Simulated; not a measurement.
# A bilayer of two ZnSe sheets of the honeycomb type: two sheets slid over each other

How does the energy of a bilayer of two ZnSe sheets of the honeycomb type (4 atoms in the cell) change over two coordinates at once? A grid of runs gives the map.

Computed with an electronic-structure code (DFT PBE+D3(BJ), scalar-relativistic, plane waves, PAW, unless a step's input says otherwise).

6 further runs of the same task are left out: 6 set aside as unsound or not needed. Runs told in other sessions of the task aren't counted.

### Step 1. The starting structure

It takes space group P3m1 (No. 156, trigonal). Conventional cell: a = 4.065 Å, b = 4.065 Å, c = 18.012 Å, α = 90.00°, β = 90.00°, γ = 120.00°. Zn (site symmetry 3m) has 3 Se at 2.36 Å in its first shell of neighbours. Se (site symmetry 3m) is surrounded by 3 Zn at 2.36 Å.

Structure file:

```
CELL_PARAMETERS angstrom
4.06540 0.00000 0.00000
-2.03270 3.52074 0.00000
0.00000 0.00000 18.01250
ATOMIC_POSITIONS crystal
Zn 0.33334 0.66668 0.26405
Se 0.66667 0.33334 0.24983
Zn 0.99999 0.99999 0.51145
Se 0.33334 0.66668 0.49722
```

This is the geometry at the first point of the grid.

### Step 2. The grid

Atoms count from 1 in the order of the input.

The upper layer of a bilayer is slid over the lower one; relaxed at each slide: nothing; the origin of the map has Se4 above Zn1; the distance between the facing planes is held at 4.20 Å.

First coordinate, slide of the upper layer along the first cell vector, from Se4 above Zn1: 9 values from 0.000 to 0.889, periodic. Second coordinate, slide of the upper layer along the second cell vector, from Se4 above Zn1: 9 values from 0.000 to 0.889, periodic.

Nothing else is relaxed. Points are written as (first, second).

The two vectors of the plane (Å): (4.065, 0.000, 0.000); (-2.033, 3.521, 0.000).

Of the runs on the grid, 8 are shown in the steps below; the others differ only in the two coordinates.

### Step 3. Grid point (2/9, 4/9) of the map's two axes

The cell repeats along c, and a dipole correction in the vacuum removes the field between the copies.

input.yaml

```yaml
crystal:
  lattice:
    - [4.0653987105, 0.0, 0.0]
    - [-2.0326993553, 3.5207385598, 0.0]
    - [0.0, 0.0, 18.0124956059]
  atoms:
    - { symbol: Zn, position: [0.3333333333, 0.6666666667, 0.2640526836] }
    - { symbol: Se, position: [0.6666666667, 0.3333333333, 0.2498265703] }
    - { symbol: Zn, position: [0.2222222222, 1.4444444444, 0.5114502625] }
    - { symbol: Se, position: [0.5555555556, 1.1111111111, 0.4972241492] }
basis:
  ecutwfc: 420
kpoints:
  mp_grid: { grid: [9, 9, 1] }
hamiltonian:
  xc: pbe
  pseudopotentials: { kind: paw, paw: { folder: soft_1 } }
  dispersion: d3bj
scf:
  occupations: { method: gaussian, width: 0.05 }
output:
  forces: true
  eigenvalues: true
efield:
  axis: 3
  dipole_correction: true
  ramp_width: 0.04
```

Launch:

```sh
$ dft run input.yaml --threads 1 --pin off --max-ram 3072MiB --backend cpu --events-out ev --progress --plain --runs-dir out
```

Output, shortened:

```text
Warning: RAYON_NUM_THREADS=1 ignored (pool sized by the plan → 1); use --threads N
[...]
Pseudopotentials: kind: paw
Pseudopotential: Zn, paw, valence charge 12, recommended cutoff 420 eV (normal), <dir>
Pseudopotential: Se, paw, valence charge 16, recommended cutoff 420 eV (normal), <dir>
Functional definition: PBE
[...]
Crystal: 4 atoms, lattice volume = 257.817 Å³
Basis set: ecut = 420 eV, 5017 PW (Γ), exchange–correlation on 60×60×250 points (8 copies of the dense FFT grid, shifted against one another)
Bands: 34, of which v1, the nominal top of the filled ones, is band 28 counted from 1 (27 counted from 0)
Symmetry: 2 space group operations
Space group: Cm (ITA 8), of the structure as read, at distance tolerance 6.4e-5 Å
k-points: 25 of 81 (time reversal used)
[...]
SCF iter   1: F=—  HF=-17579.713873 eV  |F-HF|=—  |Δ(HF+E_count)|=         —  Δρ=2.51e-2  dr2=2.91e0  ethr=3.10e-3  p=-0.000 e·Å  D=-5.76e-6 V/Å  ΔV_dip=0.00 eV  dr2_dipole=6.18e-2  V_vac-E_F(+/−)=5.46/5.46 eV  ⟨swp⟩=8.0  Hψ=4218  notcnv=0
[...]
SCF iter  10: F=-17578.808484 eV  HF=-17578.808484 eV  |F-HF|=1.18e-8  |Δ(HF+E_count)|=   4.27e-7  Δρ=3.74e-6  dr2=2.78e-8  ethr=1.79e-10  p=0.086 e·Å  D=6.02e-2 V/Å  ΔV_dip=-1.08 eV  dr2_dipole=5.71e-10  V_vac-E_F(+/−)=4.44/5.52 eV  ⟨swp⟩=11.5  Hψ=4548  notcnv=0
[...]
SCF converged after 10 iterations
Free energy (F): -17578.808484 eV
[...]
E sigma→0 (E₀):  -17578.808484 eV
Fermi energy:    -0.765716 eV
Dipole field:    D = 0.060238 V/Å  (p = 0.085827 e·Å, saw-weighted, corrected)
Work function:   Φ+ = 4.4359 eV   Φ− = 5.5209 eV
Levels:          The Fermi level and band energies are counted from a zero that moves with the ramp; work functions are not
[...]
--- Forces (eV/Å), atoms counted from 1 ---
  atom   1  Zn    -0.00000000     0.00641759     0.05010044
  atom   2  Se    -0.00000000     0.02066921     0.02063282
  atom   3  Zn    -0.00000000     0.00178534    -0.02679291
  atom   4  Se     0.00000000    -0.02886972    -0.04395055
[...]
--- Band table (eV; the first three rows and the last of 25) ---
[...]
```

It took 25 s on 1 thread of Arm Neoverse V2, shared host; peak memory 0.49 GiB.

From the log: gap on the mesh 1.30 eV; ionisation potential 5.09 eV (top face), 6.17 eV (bottom face); electron affinity 3.78 eV (top face), 4.87 eV (bottom face); dipole along +c 0.086 e·Å per cell.

### Step 4. Changed: mixing.algorithm msr1, mixing.beta 0.05, chi_scale 0.1, ecutwfc left out

Changes to input.yaml since step 3:

```diff
@@ -10,4 +10,2 @@
     - { symbol: Se, position: [0.5555555556, 1.1111111111, 0.4972241492] }
-basis:
-  ecutwfc: 420
 kpoints:
@@ -20,2 +18,4 @@
   occupations: { method: gaussian, width: 0.05 }
+  mixing: { algorithm: msr1, beta: 0.05 }
+  initial_density: { chi_scale: 0.1 }
 output:
```

Launch:

```sh
$ dft run input.yaml --threads 1 --pin off --max-ram 3072MiB --backend cpu --events-out ev --progress --plain --runs-dir out
```

Output, shortened:

```text
Warning: RAYON_NUM_THREADS=1 ignored (pool sized by the plan → 1); use --threads N
[...]
[... 4 set-up lines as earlier in the session ...]
[...]
Crystal: 4 atoms, lattice volume = 257.817 Å³
Basis set: ecut = 420 eV, 5017 PW (Γ), exchange–correlation on 60×60×250 points (8 copies of the dense FFT grid, shifted against one another)
Bands: 34, of which v1, the nominal top of the filled ones, is band 28 counted from 1 (27 counted from 0)
[... 2 set-up lines as earlier in the session ...]
k-points: 25 of 81 (time reversal used)
[...]
SCF iter   1: F=—  HF=-17579.447231 eV  |F-HF|=—  |Δ(HF+E_count)|=         —  Δρ=3.58e-2  dr2=2.03e0  ethr=3.10e-3  p=0.135 e·Å  D=9.49e-2 V/Å  ΔV_dip=-1.71 eV  dr2_dipole=2.54e-2  V_vac-E_F(+/−)=4.53/6.24 eV  ⟨swp⟩=7.8  Hψ=4243  notcnv=0
[...]
SCF iter  10: F=-17578.808484 eV  HF=-17578.808484 eV  |F-HF|=8.88e-10  |Δ(HF+E_count)|=   7.25e-7  Δρ=3.57e-6  dr2=4.24e-8  ethr=1.79e-10  p=0.086 e·Å  D=6.02e-2 V/Å  ΔV_dip=-1.08 eV  dr2_dipole=6.41e-9  V_vac-E_F(+/−)=4.44/5.52 eV  ⟨swp⟩=10.4  Hψ=4794  notcnv=0
[...]
SCF converged after 10 iterations
Free energy (F): -17578.808484 eV
[...]
E sigma→0 (E₀):  -17578.808484 eV
Fermi energy:    -0.765769 eV
Dipole field:    D = 0.060289 V/Å  (p = 0.085900 e·Å, saw-weighted, corrected)
Work function:   Φ+ = 4.4354 eV   Φ− = 5.5214 eV
Levels:          The Fermi level and band energies are counted from a zero that moves with the ramp; work functions are not
[...]
--- Forces (eV/Å), atoms counted from 1 ---
  atom   1  Zn    -0.00000000     0.00641666     0.05003165
  atom   2  Se    -0.00000000     0.02066994     0.02074420
  atom   3  Zn    -0.00000000     0.00178531    -0.02685199
  atom   4  Se     0.00000000    -0.02887042    -0.04385653
[...]
--- Band table (eV; the first three rows and the last of 25) ---
[...]
```

Wall time 22 s (1 thread of Arm Neoverse V2, shared host); peak memory 0.47 GiB.

| run | ending | energy change | gap (eV) | force (eV/Å) | cycles | time |
| --- | --- | --- | --- | --- | --- | --- |
| step 3 | converged | 0 | 1.30 | 0.05 | 10 | 25 s |
| variant | converged | 0.0 meV/atom | 1.30 | 0.05 | 10 | 22 s |

Energy and cycle count are those of the reference, so the change (mixing and start) left the result and the number of cycles as they were.

### Step 5. Grid point (4/9, 2/9) of the map's two axes

Changes to input.yaml since step 3:

```diff
@@ -8,4 +8,4 @@
     - { symbol: Se, position: [0.6666666667, 0.3333333333, 0.2498265703] }
-    - { symbol: Zn, position: [0.2222222222, 1.4444444444, 0.5114502625] }
-    - { symbol: Se, position: [0.5555555556, 1.1111111111, 0.4972241492] }
+    - { symbol: Zn, position: [0.4444444444, 1.2222222222, 0.5114502625] }
+    - { symbol: Se, position: [0.7777777778, 0.8888888889, 0.4972241492] }
 basis:
```

Launch:

```sh
$ dft run input.yaml --threads 1 --pin off --max-ram 3072MiB --backend cpu --events-out ev --progress --plain --runs-dir out
```

Output:

```text
Warning: RAYON_NUM_THREADS=1 ignored (pool sized by the plan → 1); use --threads N
Engine: dft, aarch64-unknown-linux-gnu
[... 4 set-up lines as earlier in the session ...]
  parameter kappa = 0.804
  parameter beta = 0.06672455060314922
  exchange = pbe_x(kappa = kappa, mu = beta*pi^2/3)
  correlation = pbe_c(beta = beta)
Crystal: 4 atoms, lattice volume = 257.817 Å³
Basis set: ecut = 420 eV, 5017 PW (Γ), exchange–correlation on 60×60×250 points (8 copies of the dense FFT grid, shifted against one another)
Bands: 34, of which v1, the nominal top of the filled ones, is band 28 counted from 1 (27 counted from 0)
[... 2 set-up lines as earlier in the session ...]
k-points: 25 of 81 (time reversal used)
Non-local potential: Zn, projectors of the file, l = 0: 2, l = 1: 2, l = 2: 3, l = 3: 1
Non-local potential: Se, projectors of the file, l = 0: 2, l = 1: 2, l = 2: 3, l = 3: 1
PAW form: soft (Blöchl's): semilocal exchange-correlation on the pseudo side does not see the compensation charge
PAW one-centre angular grid: Zn, 590 points (default); XC on 64 Gauss nodes
PAW one-centre angular grid: Se, 590 points (default); XC on 64 Gauss nodes
Initial density: superposition of atomic densities (neutral atoms: chi_scale 0, normalization atom)
Initial wavefunctions: pseudopotential atomic-orbital guess
Functional: x = pbe(κ = 0.804, μ = 0.2195149727645171), c = pbe(β = 0.06672455060314922)
SCF iter   1: F=—  HF=-17579.722520 eV  |F-HF|=—  |Δ(HF+E_count)|=         —  Δρ=2.50e-2  dr2=2.89e0  ethr=3.10e-3  p=-0.000 e·Å  D=-5.76e-6 V/Å  ΔV_dip=0.00 eV  dr2_dipole=6.09e-2  V_vac-E_F(+/−)=5.44/5.44 eV  ⟨swp⟩=8.2  Hψ=4203  notcnv=0
efield: sawtooth ramp at fractional position 0.8606 (placed from the atoms, in the widest stretch of the axis that holds none; the zero of the levels goes with the place), width 0.0400; the density the first Hamiltonian is built on has a dipole p = -0.000 e·Å; the dipole correction subtracts the counter field D = -5.76e-6 V/Å, which shifts the + side's vacuum level by +0.00 eV against the − side's; the planar-averaged density in the ramp window peaks in size at 1.8e-5 e/Å³
preconditioner: auto → Resta (q_TF=auto, 2.115 Å⁻¹)  ε∞=2.9  [insulator: Δε(μ)=2.056 eV  Ē_g=10.035 eV  σ=0.050 eV  W_gap=1.00  n_scr=54 (ndim 8)  ℏωp=13.9 eV  f_vac=0.562  D(μ)=0.00/eV (n_scr^D=0)  ε∞_Penn≈2.9  vacuum switching on, ρ_ref=7.3e-3 e/Å³]
SCF iter   2: F=—  HF=-17578.924010 eV  |F-HF|=—  |Δ(HF+E_count)|=   7.99e-1  Δρ=1.40e-2  dr2=3.34e-1  ethr=3.10e-3  p=0.082 e·Å  D=5.73e-2 V/Å  ΔV_dip=-1.03 eV  dr2_dipole=6.89e-6  V_vac-E_F(+/−)=4.67/5.70 eV  ⟨swp⟩=3.0  Hψ=1657  notcnv=0  defer=44
SCF iter   3: F=—  HF=-17578.839304 eV  |F-HF|=—  |Δ(HF+E_count)|=   8.47e-2  Δρ=5.54e-3  dr2=8.95e-2  ethr=5.97e-4  p=0.084 e·Å  D=5.88e-2 V/Å  ΔV_dip=-1.06 eV  dr2_dipole=9.11e-6  V_vac-E_F(+/−)=4.50/5.55 eV  ⟨swp⟩=2.0  Hψ=1557  notcnv=0  defer=44
SCF iter   4: F=—  HF=-17578.826553 eV  |F-HF|=—  |Δ(HF+E_count)|=   1.28e-2  Δρ=3.05e-3  dr2=1.30e-2  ethr=1.60e-4  p=0.082 e·Å  D=5.77e-2 V/Å  ΔV_dip=-1.04 eV  dr2_dipole=5.10e-7  V_vac-E_F(+/−)=4.48/5.52 eV  ⟨swp⟩=2.4  Hψ=1323  notcnv=0  defer=44
SCF iter   5: F=—  HF=-17578.829071 eV  |F-HF|=—  |Δ(HF+E_count)|=   2.52e-3  Δρ=5.87e-4  dr2=8.31e-4  ethr=2.31e-5  p=0.084 e·Å  D=5.87e-2 V/Å  ΔV_dip=-1.06 eV  dr2_dipole=6.45e-6  V_vac-E_F(+/−)=4.44/5.50 eV  ⟨swp⟩=2.0  Hψ=1390  notcnv=0  defer=45
SCF iter   6: F=—  HF=-17578.829173 eV  |F-HF|=—  |Δ(HF+E_count)|=   1.02e-4  Δρ=1.37e-4  dr2=5.85e-5  ethr=1.48e-6  p=0.083 e·Å  D=5.85e-2 V/Å  ΔV_dip=-1.05 eV  dr2_dipole=1.57e-7  V_vac-E_F(+/−)=4.44/5.49 eV  ⟨swp⟩=2.0  Hψ=1505  notcnv=0  defer=45
SCF iter   7: F=—  HF=-17578.829216 eV  |F-HF|=—  |Δ(HF+E_count)|=   4.30e-5  Δρ=7.46e-5  dr2=8.29e-6  ethr=1.04e-7  p=0.084 e·Å  D=5.86e-2 V/Å  ΔV_dip=-1.06 eV  dr2_dipole=4.11e-7  V_vac-E_F(+/−)=4.43/5.49 eV  ⟨swp⟩=2.1  Hψ=1337  notcnv=0  defer=45
SCF iter   8: F=—  HF=-17578.829224 eV  |F-HF|=—  |Δ(HF+E_count)|=   8.39e-6  Δρ=4.27e-5  dr2=2.70e-6  ethr=1.48e-8  p=0.084 e·Å  D=5.89e-2 V/Å  ΔV_dip=-1.06 eV  dr2_dipole=2.89e-8  V_vac-E_F(+/−)=4.43/5.49 eV  ⟨swp⟩=2.0  Hψ=1385  notcnv=0  defer=45
SCF iter   9: F=—  HF=-17578.829224 eV  |F-HF|=—  |Δ(HF+E_count)|=   1.78e-7  Δρ=2.72e-5  dr2=1.00e-6  ethr=4.83e-9  p=0.084 e·Å  D=5.89e-2 V/Å  ΔV_dip=-1.06 eV  dr2_dipole=6.23e-9  V_vac-E_F(+/−)=4.43/5.49 eV  ⟨swp⟩=2.0  Hψ=1205  notcnv=0  defer=45
SCF iter  10: F=-17578.829224 eV  HF=-17578.829224 eV  |F-HF|=8.90e-9  |Δ(HF+E_count)|=   4.05e-7  Δρ=3.44e-6  dr2=2.42e-8  ethr=1.79e-10  p=0.084 e·Å  D=5.89e-2 V/Å  ΔV_dip=-1.06 eV  dr2_dipole=7.20e-10  V_vac-E_F(+/−)=4.43/5.49 eV  ⟨swp⟩=11.4  Hψ=4527  notcnv=0
SCF 1 converged in 10 iterations: F = -17578.829224 eV  dr2 = 2.42e-8
SCF converged after 10 iterations
Free energy (F): -17578.829224 eV
Harris-Foulkes:  -17578.829224 eV  (|F-HF|=8.90e-9)
Internal energy: -17578.829224 eV  (E = F + TS)
E sigma→0 (E₀):  -17578.829224 eV
Fermi energy:    -0.752199 eV
Dipole field:    D = 0.058890 V/Å  (p = 0.083905 e·Å, saw-weighted, corrected)
Work function:   Φ+ = 4.4272 eV   Φ− = 5.4880 eV
Levels:          The Fermi level and band energies are counted from a zero that moves with the ramp; work functions are not
--- Per-component energies (eV) ---
  E_band       = -1206.791462
  E_kinetic    = 514.477804
  E_local      = -30173.663548  (includes V_loc(G=0)·N_el)
  E_nonlocal   = 931.328787
  E_hartree    = 14508.937200
  E_xc         = -325.368554
  E_vxc        = -280.303694  (∫ρ·V_xc dr)
  E_paw        = -8055.829853  (= ΣΔE_a)
  E_vpaw       = -1216.567661  (= ΣTr[D̂ρ^β])
  E_aug_tail   = -0.001279  (compensation charges beyond the density's cutoff)
  E_efield     = 0.002471  (sawtooth field / dipole correction)
  E_vefield    = 0.065303  (∫n·V_field dr)
  E_ewald      = 5021.979948
  E_disp       = -0.692201  (pairwise vdW)
  E_smearing   = -0.000000  (= −TS)
  E_closure    = 0.000000  (closes the sum)
  Σ components = -17578.829224   (vs F -17578.829224, Δ=0.00e0)
--- Forces (eV/Å), atoms counted from 1 ---
  atom   1  Zn     0.00697376     0.00402630     0.06881455
  atom   2  Se    -0.00577912    -0.00333658     0.04889788
  atom   3  Zn     0.00706785     0.00408062    -0.05718863
  atom   4  Se    -0.00826039    -0.00476914    -0.06053235
  max |Σ_I F_I| component: 8.55e-6 eV/Å
--- Band table (eV; the first three rows and the last of 25) ---
  k-point 0: bands = ["-48.2241", "-48.2241", "-48.1257", "-48.1254", "-48.0989", "-47.6980", "-47.6980", "-47.5992", "-47.5988", "-47.5722", "-14.1921", "-13.6646", "-8.2806", "-8.2800", "-7.8394", "-7.8392", "-7.7713", "-7.7562", "-7.7560", "-7.3160", "-7.3158", "-7.2481", "-3.5891", "-2.8224", "-1.9560", "-1.9529", "-1.4288", "-1.4271", "-0.0779", "0.5078", "3.0424", "4.1943", "4.4902", "4.6946"]
  k-point 1: bands = ["-48.2241", "-48.2241", "-48.1257", "-48.1254", "-48.0989", "-47.6981", "-47.6980", "-47.5992", "-47.5988", "-47.5722", "-14.1301", "-13.6026", "-8.2781", "-8.2542", "-7.8539", "-7.8403", "-7.7629", "-7.7539", "-7.7299", "-7.3304", "-7.3169", "-7.2397", "-3.4946", "-2.9402", "-2.6363", "-2.2896", "-2.1522", "-1.6261", "0.7226", "1.3246", "3.1666", "4.2765", "4.3793", "4.6255"]
  k-point 2: bands = ["-48.2242", "-48.2240", "-48.1258", "-48.1254", "-48.0988", "-47.6981", "-47.6980", "-47.5992", "-47.5989", "-47.5721", "-13.9650", "-13.4378", "-8.2582", "-8.1847", "-7.8853", "-7.8427", "-7.7444", "-7.7337", "-7.6605", "-7.3617", "-7.3193", "-7.2211", "-4.2461", "-3.7379", "-3.0733", "-2.5987", "-2.3681", "-2.0711", "1.5425", "2.1422", "3.2696", "4.0626", "4.4539", "4.7223"]
  k-point 24: bands = ["-48.2243", "-48.2239", "-48.1258", "-48.1254", "-48.0987", "-47.6983", "-47.6979", "-47.5993", "-47.5989", "-47.5720", "-13.5795", "-13.0529", "-8.1066", "-8.0130", "-7.9267", "-7.8499", "-7.6540", "-7.5830", "-7.4893", "-7.4033", "-7.3263", "-7.1296", "-6.1710", "-5.6367", "-3.7317", "-3.2057", "-2.2166", "-1.6059", "1.8705", "2.4205", "2.7542", "3.2363", "5.7046", "6.1814"]
```

Wall time 24 s (1 thread of Arm Neoverse V2, shared host); peak memory 0.49 GiB.

This gives gap on the mesh 1.35 eV; ionisation potential 5.10 eV (top face), 6.16 eV (bottom face); electron affinity 3.75 eV (top face), 4.81 eV (bottom face); dipole along +c 0.084 e·Å per cell.

### Step 6. Point (2/9, 6/9) of the map's two axes

Changes to input.yaml since step 5:

```diff
@@ -8,4 +8,4 @@
     - { symbol: Se, position: [0.6666666667, 0.3333333333, 0.2498265703] }
-    - { symbol: Zn, position: [0.4444444444, 1.2222222222, 0.5114502625] }
-    - { symbol: Se, position: [0.7777777778, 0.8888888889, 0.4972241492] }
+    - { symbol: Zn, position: [0.2222222222, 1.6666666667, 0.5114502625] }
+    - { symbol: Se, position: [0.5555555556, 1.3333333333, 0.4972241492] }
 basis:
```

Launch:

```sh
$ dft run input.yaml --threads 1 --pin off --max-ram 3072MiB --backend cpu --events-out ev --progress --plain --runs-dir out
```

Output, shortened:

```text
[...]
SCF converged after 10 iterations
Free energy (F): -17578.800742 eV
[...]
E sigma→0 (E₀):  -17578.800742 eV
Fermi energy:    -0.768528 eV
Dipole field:    D = 0.058866 V/Å  (p = 0.083871 e·Å, saw-weighted, corrected)
Work function:   Φ+ = 4.4536 eV   Φ− = 5.5139 eV
Levels:          The Fermi level and band energies are counted from a zero that moves with the ramp; work functions are not
[...]
--- Forces (eV/Å), atoms counted from 1 ---
  atom   1  Zn     0.00226462    -0.00122955     0.03900994
  atom   2  Se     0.01494217     0.00036525     0.01447261
  atom   3  Zn    -0.00072503    -0.00112828    -0.01826035
  atom   4  Se    -0.01648065     0.00199223    -0.03523270
[...]
--- Band table (eV; the first three rows and the last of 41) ---
[...]
```

Run time: 36 s. Hardware: 1 thread of Arm Neoverse V2, shared host; peak memory 0.56 GiB.

Read from this run: gap on the mesh 1.31 eV; ionisation potential 5.11 eV (top face), 6.17 eV (bottom face); electron affinity 3.80 eV (top face), 4.86 eV (bottom face); dipole along +c 0.084 e·Å per cell.

### Step 7. The run at (6/9, 2/9) of the map's two axes

Changes to input.yaml since step 6:

```diff
@@ -8,4 +8,4 @@
     - { symbol: Se, position: [0.6666666667, 0.3333333333, 0.2498265703] }
-    - { symbol: Zn, position: [0.2222222222, 1.6666666667, 0.5114502625] }
-    - { symbol: Se, position: [0.5555555556, 1.3333333333, 0.4972241492] }
+    - { symbol: Zn, position: [0.6666666667, 1.2222222222, 0.5114502625] }
+    - { symbol: Se, position: [1.0, 0.8888888889, 0.4972241492] }
 basis:
```

Launch:

```sh
$ dft run input.yaml --threads 1 --pin off --max-ram 3072MiB --backend cpu --events-out ev --progress --plain --runs-dir out
```

Output, shortened:

```text
[...]
SCF converged after 10 iterations
Free energy (F): -17578.828834 eV
[...]
E sigma→0 (E₀):  -17578.828834 eV
Fermi energy:    -0.753267 eV
Dipole field:    D = 0.057078 V/Å  (p = 0.081324 e·Å, saw-weighted, corrected)
Work function:   Φ+ = 4.4446 eV   Φ− = 5.4727 eV
Levels:          The Fermi level and band energies are counted from a zero that moves with the ramp; work functions are not
[...]
--- Forces (eV/Å), atoms counted from 1 ---
  atom   1  Zn    -0.00274781     0.00264090     0.06462624
  atom   2  Se     0.00228291    -0.00873173     0.05277596
  atom   3  Zn    -0.00277200     0.00396723    -0.05927362
  atom   4  Se     0.00323596     0.00212443    -0.05813517
[...]
--- Band table (eV; the first three rows and the last of 41) ---
[...]
```

Wall time 36 s (1 thread of Arm Neoverse V2, shared host); peak memory 0.57 GiB.

This gives gap on the mesh 1.38 eV; ionisation potential 5.13 eV (top face), 6.16 eV (bottom face); electron affinity 3.76 eV (top face), 4.78 eV (bottom face); dipole along +c 0.081 e·Å per cell.

### Step 8. Grid point (2/9, 1/9) of the map's two axes

Changes to input.yaml since step 7:

```diff
@@ -8,4 +8,4 @@
     - { symbol: Se, position: [0.6666666667, 0.3333333333, 0.2498265703] }
-    - { symbol: Zn, position: [0.6666666667, 1.2222222222, 0.5114502625] }
-    - { symbol: Se, position: [1.0, 0.8888888889, 0.4972241492] }
+    - { symbol: Zn, position: [0.2222222222, 1.1111111111, 0.5114502625] }
+    - { symbol: Se, position: [0.5555555556, 0.7777777778, 0.4972241492] }
 basis:
```

Launch:

```sh
$ dft run input.yaml --threads 1 --pin off --max-ram 3072MiB --backend cpu --events-out ev --progress --plain --runs-dir out
```

Output, shortened:

```text
[...]
SCF converged after 10 iterations
Free energy (F): -17578.834358 eV
[...]
E sigma→0 (E₀):  -17578.834358 eV
Fermi energy:    -0.746894 eV
Dipole field:    D = 0.064864 V/Å  (p = 0.092418 e·Å, saw-weighted, corrected)
Work function:   Φ+ = 4.3668 eV   Φ− = 5.5352 eV
Levels:          The Fermi level and band energies are counted from a zero that moves with the ramp; work functions are not
[...]
--- Forces (eV/Å), atoms counted from 1 ---
  atom   1  Zn     0.00809440     0.00467331     0.08657152
  atom   2  Se     0.00087742     0.00050658     0.04057449
  atom   3  Zn     0.00686902     0.00396583    -0.05481571
  atom   4  Se    -0.01583855    -0.00914439    -0.07234628
[...]
--- Band table (eV; the first three rows and the last of 25) ---
[...]
```

It took 22 s on 1 thread of Arm Neoverse V2, shared host; peak memory 0.49 GiB.

Read from this run: gap on the mesh 1.26 eV; ionisation potential 5.00 eV (top face), 6.17 eV (bottom face); electron affinity 3.74 eV (top face), 4.91 eV (bottom face); dipole along +c 0.092 e·Å per cell.

(Continued in part 2 of 2.)
